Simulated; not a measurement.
Consider vertical energies of changing the electron count of C2H6OSn, SMILES C=[C](O)[SnH3] (Python API).

The script, `ip.py`:
```python
import dft as az


def total_energy(molecule, charge=0, unpaired=0):
    calc = molecule.calculation().basis(gaussian="def2-SVP").functional("pbe0").scf(lower_state_search="off")
    if charge:
        calc = calc.charge(charge)
    if unpaired:
        calc = calc.spin("collinear", total=unpaired)
    report = calc.run().report
    if report["published_state_doubts"]:
        print("  doubts:", report["published_state_doubts"])
    return report["free_energy_ev"]


def main() -> None:
    geometry_ang = [
        ("C", (-0.7168, 1.1437, -0.9314)),
        ("C", (0.1954, 0.3681, -0.5412)),
        ("O", (1.3781, 0.3392, -1.2351)),
        ("Sn", (-0.0461, -0.9063, 1.1122)),
        ("H", (-0.6098, 1.8329, -1.8115)),
        ("H", (-1.7156, 1.2298, -0.4274)),
        ("H", (2.1765, -0.2872, -0.9241)),
        ("H", (-0.7926, -2.3983, 0.549)),
        ("H", (-1.1999, -0.1254, 2.2938)),
        ("H", (1.414, -1.2476, 1.9186)),
    ]
    mol = az.Crystal.molecule()
    for symbol, xyz in geometry_ang:
        mol = mol.atom(symbol, xyz)

    parent = total_energy(mol, 0, 0)
    cation = total_energy(mol, 1, 1)
    print(f"E(N)   = {parent:.5f} eV")
    print(f"E(N-1) = {cation:.5f} eV  (1 unpaired)")
    print(f"vertical ionisation energy {cation - parent:.3f} eV")


if __name__ == "__main__":
    main()
```

What does it cost to change the electron count at this fixed geometry?

At this unrelaxed geometry removing an electron costs 9.01 eV.

The output:

Output of `python ip.py`:
```text
E(N)   = -10039.81882 eV
E(N-1) = -10030.80928 eV  (1 unpaired)
vertical ionisation energy 9.010 eV
```

Caveats:
- The settings weren't tested for convergence.
- The geometry is a force-field or estimated start, not a minimum of this method, and the basis set is short of its limit. All parts are taken at fixed geometry, without zero-point energy. At an unrelaxed start these energies can be a whole eV from those at the minimum, and a small affinity can change sign.
- def2 sets replace the cores of elements past krypton by effective core potentials.
- Wall time of the script: 7.4 s on 1 thread of Arm Neoverse V2, on a shared host, peak memory 0.26 GiB.
